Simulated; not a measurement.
# TiC3: which structure is lowest, part 2 of 4

2 trial structures of TiC3 are relaxed, then compared.

DFT PBE, scalar-relativistic, plane waves, PAW. Earlier steps stand in the parts before.

### 4 The relaxation (candidate A)

input.yaml reads:

```yaml
crystal:
  lattice:
    - [4.0610119198, 0.0, 0.0]
    - [0.0, 4.0610119198, 0.0]
    - [0.0, 0.0, 4.0610119198]
  atoms:
    - { symbol: Ti, position: [0.0, 0.0, 0.0] }
    - { symbol: C, position: [0.5, 0.0, 0.0] }
    - { symbol: C, position: [0.0, 0.5, 0.0] }
    - { symbol: C, position: [0.0, 0.0, 0.5] }
basis:
  ecutwfc: 420
kpoints:
  mp_grid: { grid: [12, 12, 12] }
hamiltonian:
  xc: pbe
scf:
  occupations: { method: gaussian, width: 0.1 }
output:
  forces: true
  stress: true
  eigenvalues: true
relax:
  adjacent_minimum: "off"
  f_tol: 0.01
  max_steps: 80
  cell: { stress_tol: 0.05 }
```

Launch:

```
dft run input.yaml --threads 1 --pin off --max-ram 2560MiB --backend cpu --events-out ev --progress --plain --runs-dir out
```

Standard output:

```text
Warning: RAYON_NUM_THREADS=1 ignored (pool sized by the plan → 1); use --threads N
Engine: dft, x86_64-unknown-linux-gnu
Pseudopotentials: kind: paw
Pseudopotential: Ti, paw, valence charge 12, recommended cutoff 420 eV (normal), Ti.paw
Pseudopotential: C, paw, valence charge 4, recommended cutoff 420 eV (normal), C.paw
Functional definition: PBE
  parameter kappa = 0.804
  parameter beta = 0.06672455060314922
  exchange = pbe_x(kappa = kappa, mu = beta*pi^2/3)
  correlation = pbe_c(beta = beta)
Crystal: 4 atoms, lattice volume = 66.973 Å³
Basis set: ecut = 420 eV, 1357 PW (Γ), exchange–correlation on 60×60×60 points (8 copies of the dense FFT grid, shifted against one another)
Bands: 16, of which v1, the nominal top of the filled ones, is band 12 counted from 1 (11 counted from 0)
Symmetry: 48 space group operations
Space group: Pm-3m (ITA 221), of the structure as read, at distance tolerance 4.1e-5 Å
k-points: 84 of 1728
Non-local potential: Ti, projectors of the file, l = 0: 3, l = 1: 2, l = 2: 3, l = 3: 1
Non-local potential: C, projectors of the file, l = 0: 2, l = 1: 2, l = 2: 1
PAW form: soft (Blöchl's): semilocal exchange-correlation on the pseudo side does not see the compensation charge
PAW one-centre angular grid: Ti, 590 points (default); XC on 64 Gauss nodes
PAW one-centre angular grid: C, 110 points (default); XC on 64 Gauss nodes
Initial density: superposition of atomic densities (neutral atoms: chi_scale 0, normalization atom), corrected by the library's trained network
Initial wavefunctions: pseudopotential atomic-orbital guess
Functional: x = pbe(κ = 0.804, μ = 0.2195149727645171), c = pbe(β = 0.06672455060314922)
SCF iter   1: F=—  HF=-3241.788416 eV  |F-HF|=—  |Δ(HF+E_count)|=         —  Δρ=4.53e-3  dr2=1.14e-2  ethr=1.77e-3  ⟨swp⟩=4.4  Hψ=6218  notcnv=0
preconditioner: auto → LDOS  [metal: Δε(μ)=0.092 eV  Ē_g=5.779 eV  σ=0.100 eV  W_gap=0.49  n_scr=18 (ndim 8)  ℏωp=18.1 eV  f_vac=0.105  D(μ)=1.08/eV (n_scr^D=6)  β→1.0]
SCF iter   2: F=—  HF=-3241.788011 eV  |F-HF|=—  |Δ(HF+E_count)|=   4.05e-4  Δρ=1.62e-3  dr2=1.96e-3  ethr=4.76e-5  ⟨swp⟩=2.3  Hψ=2623  notcnv=0
SCF iter   3: F=—  HF=-3241.787747 eV  |F-HF|=—  |Δ(HF+E_count)|=   2.65e-4  Δρ=6.28e-4  dr2=3.55e-4  ethr=8.19e-6  ⟨swp⟩=2.0  Hψ=1939  notcnv=0
SCF iter   4: F=—  HF=-3241.787680 eV  |F-HF|=—  |Δ(HF+E_count)|=   6.71e-5  Δρ=5.18e-5  dr2=1.41e-6  ethr=1.48e-6  ⟨swp⟩=2.1  Hψ=1806  notcnv=0
SCF iter   5: F=—  HF=-3241.787609 eV  |F-HF|=—  |Δ(HF+E_count)|=   7.09e-5  Δρ=1.05e-5  dr2=4.66e-8  ethr=5.89e-9  ⟨swp⟩=2.0  Hψ=2231  notcnv=0
SCF iter   6: F=-3241.787609 eV  HF=-3241.787609 eV  |F-HF|=4.88e-9  |Δ(HF+E_count)|=   6.68e-8  Δρ=2.97e-6  dr2=6.55e-9  ethr=1.94e-10  ⟨swp⟩=2.5  Hψ=4976  notcnv=0
SCF 1 converged in 6 iterations: F = -3241.787609 eV  dr2 = 6.55e-9
relax step   1: F+E_penalty+E_count = -3241.78760874 eV  Δ(F+E_penalty+E_count) = +0.000e0 eV  max|allowed force component| = 2.163e-30 eV/Å  Δτ_max = 0.0000 Å  P = -0.751 GPa  Ω = 66.973 Å³  (6 SCF iters, dr2 threshold 1.00e-7 eV, accepted)
Crystal: 4 atoms, lattice volume = 66.600 Å³
Basis set: ecut = 420 eV, 1309 PW (Γ), exchange–correlation on 60×60×60 points (8 copies of the dense FFT grid, shifted against one another)
Initial density: handed on by an earlier stage of this run
Initial wavefunctions: those handed on with the density
iter 1 solved again at ethr=2.38e-6 eV; its pass at ethr=3.10e-3 eV (dr2=5.72e-4 eV) is discarded
SCF iter   1: F=—  HF=-3241.789534 eV  |F-HF|=—  |Δ(HF+E_count)|=         —  Δρ=5.97e-4  dr2=4.69e-4  ethr=2.38e-6  ⟨swp⟩=2.0  Hψ=8199  notcnv=0
preconditioner: auto → LDOS  [metal: Δε(μ)=0.095 eV  Ē_g=5.784 eV  σ=0.100 eV  W_gap=0.49  n_scr=18 (ndim 8)  ℏωp=18.2 eV  f_vac=0.106  D(μ)=1.06/eV (n_scr^D=6)  β→1.0]
SCF iter   2: F=—  HF=-3241.789521 eV  |F-HF|=—  |Δ(HF+E_count)|=   1.27e-5  Δρ=7.22e-4  dr2=4.56e-4  ethr=1.95e-6  ⟨swp⟩=2.2  Hψ=2298  notcnv=0
SCF iter   3: F=—  HF=-3241.789435 eV  |F-HF|=—  |Δ(HF+E_count)|=   8.56e-5  Δρ=9.67e-5  dr2=7.79e-6  ethr=1.90e-6  ⟨swp⟩=2.2  Hψ=1997  notcnv=0
SCF iter   4: F=—  HF=-3241.789362 eV  |F-HF|=—  |Δ(HF+E_count)|=   7.30e-5  Δρ=1.67e-5  dr2=1.64e-7  ethr=1.67e-9  ⟨swp⟩=3.3  Hψ=5354  notcnv=0
SCF iter   5: F=-3241.789362 eV  HF=-3241.789362 eV  |F-HF|=1.39e-9  |Δ(HF+E_count)|=   3.18e-9  Δρ=1.85e-6  dr2=1.83e-9  ethr=6.83e-10  ⟨swp⟩=2.1  Hψ=4374  notcnv=0
SCF 2 converged in 5 iterations: F = -3241.789362 eV  dr2 = 1.83e-9
relax step   2: F+E_penalty+E_count = -3241.78936240 eV  Δ(F+E_penalty+E_count) = -1.754e-3 eV  max|allowed force component| = 1.056e-30 eV/Å  Δτ_max = 0.0000 Å  P = -0.265 GPa  Ω = 66.600 Å³  energy of the carried Pulay correction = +5.664e-4 eV  (5 SCF iters, dr2 threshold 4.00e-7 eV, accepted)
Crystal: 4 atoms, lattice volume = 66.398 Å³
iter 1 solved again at ethr=6.99e-7 eV; its pass at ethr=3.10e-3 eV (dr2=1.68e-4 eV) is discarded
SCF iter   1: F=—  HF=-3241.789935 eV  |F-HF|=—  |Δ(HF+E_count)|=         —  Δρ=3.23e-4  dr2=1.37e-4  ethr=6.99e-7  ⟨swp⟩=2.0  Hψ=8210  notcnv=0
preconditioner: auto → LDOS  [metal: Δε(μ)=0.096 eV  Ē_g=5.791 eV  σ=0.100 eV  W_gap=0.49  n_scr=18 (ndim 8)  ℏωp=18.2 eV  f_vac=0.106  D(μ)=1.06/eV (n_scr^D=6)  β→1.0]
SCF iter   2: F=—  HF=-3241.789862 eV  |F-HF|=—  |Δ(HF+E_count)|=   7.33e-5  Δρ=3.90e-4  dr2=1.32e-4  ethr=5.72e-7  ⟨swp⟩=2.2  Hψ=2288  notcnv=0
SCF iter   3: F=—  HF=-3241.789836 eV  |F-HF|=—  |Δ(HF+E_count)|=   2.60e-5  Δρ=5.39e-5  dr2=2.39e-6  ethr=5.51e-7  ⟨swp⟩=2.2  Hψ=1987  notcnv=0
SCF iter   4: F=-3241.789836 eV  HF=-3241.789836 eV  |F-HF|=2.14e-8  |Δ(HF+E_count)|=   2.30e-7  Δρ=8.15e-6  dr2=4.32e-8  ethr=7.32e-10  ⟨swp⟩=3.1  Hψ=5032  notcnv=0
SCF 3 converged in 4 iterations: F = -3241.789836 eV  dr2 = 4.32e-8
relax step   3: F+E_penalty+E_count = -3241.78983587 eV  Δ(F+E_penalty+E_count) = -4.735e-4 eV  max|allowed force component| = 2.024e-31 eV/Å  Δτ_max = 0.0000 Å  P = +0.002 GPa  Ω = 66.398 Å³  energy of the carried Pulay correction = +8.739e-4 eV  (4 SCF iters, dr2 threshold 1.76e-7 eV, accepted)
Initial wavefunctions: pseudopotential atomic-orbital guess (no wavefunctions were taken with the density)
iter 1 solved again at ethr=2.01e-7 eV; its pass at ethr=3.10e-3 eV (dr2=4.82e-5 eV) is discarded
SCF iter   1: F=—  HF=-3241.789036 eV  |F-HF|=—  |Δ(HF+E_count)|=         —  Δρ=3.40e-5  dr2=1.96e-7  ethr=2.01e-7  ⟨swp⟩=3.0  Hψ=9582  notcnv=0
preconditioner: auto → LDOS  [metal: Δε(μ)=0.096 eV  Ē_g=5.790 eV  σ=0.100 eV  W_gap=0.49  n_scr=18 (ndim 8)  ℏωp=18.2 eV  f_vac=0.106  D(μ)=1.06/eV (n_scr^D=6)  β→1.0]
SCF iter   2: F=—  HF=-3241.788967 eV  |F-HF|=—  |Δ(HF+E_count)|=   6.94e-5  Δρ=1.43e-5  dr2=1.52e-7  ethr=8.16e-10  ⟨swp⟩=2.0  Hψ=2362  notcnv=0
SCF iter   3: F=—  HF=-3241.788967 eV  |F-HF|=—  |Δ(HF+E_count)|=   2.59e-8  Δρ=5.25e-6  dr2=1.82e-8  ethr=6.32e-10  ⟨swp⟩=2.7  Hψ=2277  notcnv=0
SCF iter   4: F=—  HF=-3241.788967 eV  |F-HF|=—  |Δ(HF+E_count)|=   1.13e-9  Δρ=8.65e-7  dr2=3.84e-10  ethr=7.60e-11  ⟨swp⟩=2.1  Hψ=1868  notcnv=0
SCF iter   5: F=-3241.788967 eV  HF=-3241.788967 eV  |F-HF|=8.64e-12  |Δ(HF+E_count)|=  9.91e-11  Δρ=1.36e-7  dr2=1.32e-11  ethr=1.00e-12  ⟨swp⟩=2.8  Hψ=4986  notcnv=0
SCF 4 converged in 5 iterations: F = -3241.788967 eV  dr2 = 1.32e-11
relax step   4: F+E_penalty+E_count = -3241.78896694 eV  Δ(F+E_penalty+E_count) = +8.689e-4 eV  max|allowed force component| = 7.747e-31 eV/Å  Δτ_max = 0.0000 Å  P = -0.015 GPa  Ω = 66.398 Å³  stress off target by 1.52e-2 GPa  SCF on the basis re-selected at this cell (its energy is not comparable with the rows above)  (5 SCF iters)
basis re-selected at this cell: Δ(F+E_penalty+E_count) = +8.689e-4 eV, ΔP = -0.017 GPa vs the last step (what re-selecting the basis moved, of the pressure what is left beyond the Pulay correction that the steps carried, after the strain that the cell walked since its last selection, with what the two solves' SCF thresholds leave and, on support functions, any second-order correction that the steps lacked; it is no measure of the basis error at this ecutwfc). This SCF's stress stands 1.52e-2 GPa from its target on what of the cell is left free (relax.cell.stress_tol is 5.00e-2 GPa) and its largest allowed force component is 7.75e-31 eV/Å (relax.f_tol is 1.00e-2 eV/Å): within both
SCF converged after 5 iterations
Free energy (F): -3241.788967 eV
Harris-Foulkes:  -3241.788967 eV  (|F-HF|=8.64e-12)
Internal energy: -3241.783662 eV  (E = F + TS)
E sigma→0 (E₀):  -3241.786314 eV
Entropy (-TS):   -0.005305 eV (-1.326 meV/atom)
Fermi energy:    3.241971 eV
--- Per-component energies (eV) ---
  E_band       = -285.053595
  E_kinetic    = 509.539766
  E_local      = -1890.587282  (includes V_loc(G=0)·N_el)
  E_nonlocal   = 90.219236
  E_hartree    = 739.524550
  E_xc         = -232.653616
  E_vxc        = -288.321568  (∫ρ·V_xc dr)
  E_paw        = -1340.675150  (= ΣΔE_a)
  E_vpaw       = -184.952828  (= ΣTr[D̂ρ^β])
  E_aug_tail   = 0.000136  (compensation charges beyond the density's cutoff)
  E_ewald      = -1117.151302
  E_smearing   = -0.005305  (= −TS)
  E_closure    = 0.000000  (closes the sum)
  Σ components = -3241.788967   (vs F -3241.788967, Δ=0.00e0)
--- Forces (eV/Å), atoms counted from 1 ---
  atom   1  Ti    -0.00000000    -0.00000000    -0.00000000
  atom   2  C     -0.00000000    -0.00000000    -0.00000000
  atom   3  C      0.00000000     0.00000000     0.00000000
  atom   4  C      0.00000000     0.00000000    -0.00000000
  max |Σ_I F_I| component: 1.15e-30 eV/Å
--- Stress (GPa, compression-positive) ---
       -0.015212       0.000000      -0.000000
        0.000000      -0.015212       0.000000
       -0.000000       0.000000      -0.015212
  P = ⅓ Tr σ = -0.0152 GPa (-0.152 kbar)
--- Band table (eV; the first three rows and the last of 84) ---
  k-point 0: bands = ["-51.6377", "-28.0352", "-28.0352", "-28.0352", "-7.2498", "-4.7763", "-4.7763", "2.0153", "2.0153", "2.0153", "4.8987", "4.8987", "4.8987", "5.9250", "5.9250", "5.9250"]
  k-point 1: bands = ["-51.6377", "-28.0363", "-28.0351", "-28.0351", "-7.2068", "-4.7768", "-4.7709", "1.9363", "2.0315", "2.0315", "4.6724", "4.6724", "4.8548", "5.6566", "5.7133", "5.7133"]
  k-point 2: bands = ["-51.6377", "-28.0392", "-28.0347", "-28.0347", "-7.0841", "-4.7811", "-4.7559", "1.7242", "2.0812", "2.0812", "4.2177", "4.2177", "4.7379", "5.0711", "5.6514", "5.6514"]
  k-point 83: bands = ["-51.6374", "-28.0468", "-28.0468", "-28.0468", "-4.4325", "-4.4325", "-4.4325", "0.1410", "0.5410", "0.5410", "0.5410", "1.1466", "1.1466", "6.5397", "6.5397", "6.5397"]
--- Relaxed structure (3 steps of the walk, 3 accepted, 1 SCFs on fresh bases) ---
  F+E_penalty+E_count = -3241.78896694 eV   max|allowed force component| = 7.747e-31 eV/Å   (the final SCF, on the basis selected at the relaxed cell)
  cell:  # Å, volume = 66.3980 Å³
    - [4.049346550098816, 3.209883240645393e-35, 9.62964972193618e-35]
    - [3.209883240645393e-35, 4.049346550098816, -2.407412430484045e-35]
    - [8.024708101613482e-35, -2.407412430484045e-35, 4.049346550098816]
  atoms:
    - { symbol: Ti, position: [7.960108293662975e-39, -1.206077024972829e-40, 1.6885078192645842e-39] }
    - { symbol: C, position: [0.5, 4.2212695479789584e-39, -3.135800235472937e-39] }
    - { symbol: C, position: [-1.8091155204813878e-38, 0.5, -3.1358002352474223e-39] }
    - { symbol: C, position: [-1.2301985538521802e-38, 1.9659055320261123e-38, 0.5] }
```

Wall time 12 s (1 thread of Intel Xeon 6975P-C (Granite Rapids), shared host); peak memory 0.42 GiB.

Relaxation path:

```
step  E - E(step 1) (eV/cell)  largest force component (eV/Å)  pressure (GPa)  volume (Å³)
   1                   0.0000                          0.0000           -0.75        66.97
   2                  -0.0018                          0.0000           -0.27        66.60
   3                  -0.0022                          0.0000            0.00        66.40
   4                  -0.0014                          0.0000           -0.02        66.40
```

Step 1 is the start. Step 4 repeats the geometry before it on a plane-wave basis chosen anew for that cell, so its energy need not be comparable with the rows above.

|  | before | after | change |
| --- | --- | --- | --- |
| a (Å) | 4.061 | 4.049 | -0.3 % |
| b (Å) | 4.061 | 4.049 | -0.3 % |
| c (Å) | 4.061 | 4.049 | -0.3 % |
| volume (Å³/atom) | 16.74 | 16.60 | -0.9 % |
| shortest distance (Å) | 2.031 | 2.025 | -0.3 % |
| space group (0.01 Å) | Pm-3m | Pm-3m | same |

Forces and stress were held to the start's 48 operations: a distortion of lower symmetry was not tested.

### 5 Candidate B: A15 type (Pm-3n, No. 223)

Symmetry: Pm-3n, No. 223, cubic system. The conventional cell has a = 4.258 Å, b = 4.258 Å, c = 4.258 Å, α = 90.00°, β = 90.00°, γ = 90.00°. Around Ti (site symmetry m-3) lie 12 C at 2.38 Å. C (site symmetry -4m2) is surrounded by 2 C at 2.13 Å and 4 Ti at 2.38 Å.

```cif
data_structure
_symmetry_space_group_name_H-M 'Pm-3n'
_symmetry_Int_Tables_number 223
_cell_length_a 4.2578
_cell_length_b 4.2578
_cell_length_c 4.2578
_cell_angle_alpha 90.000
_cell_angle_beta 90.000
_cell_angle_gamma 90.000
_cell_volume 77.19
loop_
_atom_site_label
_atom_site_type_symbol
_atom_site_symmetry_multiplicity
_atom_site_Wyckoff_symbol
_atom_site_fract_x
_atom_site_fract_y
_atom_site_fract_z
_atom_site_occupancy
Ti1 Ti 2 a 0.00000 0.00000 0.00000 1
C1 C 6 c 0.00000 0.50000 0.25000 1
```

### 6 Quick check of gap, pressure and forces (candidate B)

input.yaml reads:

```yaml
crystal:
  lattice:
    - [4.2577635204, 0.0, 0.0]
    - [0.0, 4.2577635204, 0.0]
    - [0.0, 0.0, 4.2577635204]
  atoms:
    - { symbol: Ti, position: [0.0, 0.0, 0.0] }
    - { symbol: Ti, position: [0.5, 0.5, 0.5] }
    - { symbol: C, position: [0.0, 0.5, 0.25] }
    - { symbol: C, position: [0.0, 0.5, 0.75] }
    - { symbol: C, position: [0.25, 0.0, 0.5] }
    - { symbol: C, position: [0.75, 0.0, 0.5] }
    - { symbol: C, position: [0.5, 0.75, 0.0] }
    - { symbol: C, position: [0.5, 0.25, 0.0] }
basis:
  ecutwfc: 420
kpoints:
  mp_grid: { grid: [4, 4, 4] }
hamiltonian:
  xc: pbe
scf:
  occupations: { method: gaussian, width: 0.1 }
  lower_state_search: "off"
output:
  forces: true
  stress: true
  eigenvalues: true
```

Launch:

```
dft run input.yaml --threads 1 --pin off --max-ram 2560MiB --backend cpu --events-out ev --progress --plain --runs-dir out
```

Standard output, shortened:

```text
[...]
SCF converged after 6 iterations
Free energy (F): -6488.436262 eV
[...]
E sigma→0 (E₀):  -6488.418305 eV
Entropy (-TS):   -0.035914 eV (-4.489 meV/atom)
Fermi energy:    11.305623 eV
[...]
--- Forces (eV/Å), atoms counted from 1 ---
  atom   1  Ti     0.00000000     0.00000000     0.00000000
  atom   2  Ti     0.00000000     0.00000000     0.00000000
  atom   3  C      0.00000000     0.00000000     0.00000000
[...]
  atom   5  C     -0.00000000    -0.00000000     0.00000000
  atom   6  C      0.00000000     0.00000000     0.00000000
  atom   7  C      0.00000000    -0.00000000     0.00000000
  atom   8  C     -0.00000000     0.00000000     0.00000000
[...]
--- Stress (GPa, compression-positive) ---
      -23.601708       0.000000      -0.000000
        0.000000     -23.601708       0.000000
        0.000000       0.000000     -23.601708
  P = ⅓ Tr σ = -23.6017 GPa (-236.017 kbar)
--- Band table (eV; the first three rows and the last of 10) ---
[...]
```

Run time: 1.4 s. Hardware: 1 thread of Intel Xeon 6975P-C (Granite Rapids), shared host; peak memory 0.35 GiB.

The probe gives pressure -23.6 GPa, largest force 0.00 eV/Å, gap on this mesh none (metal). With stress or forces this large, a rough relaxation on a coarse mesh goes ahead of the careful one.

[end of part 2 of 4]
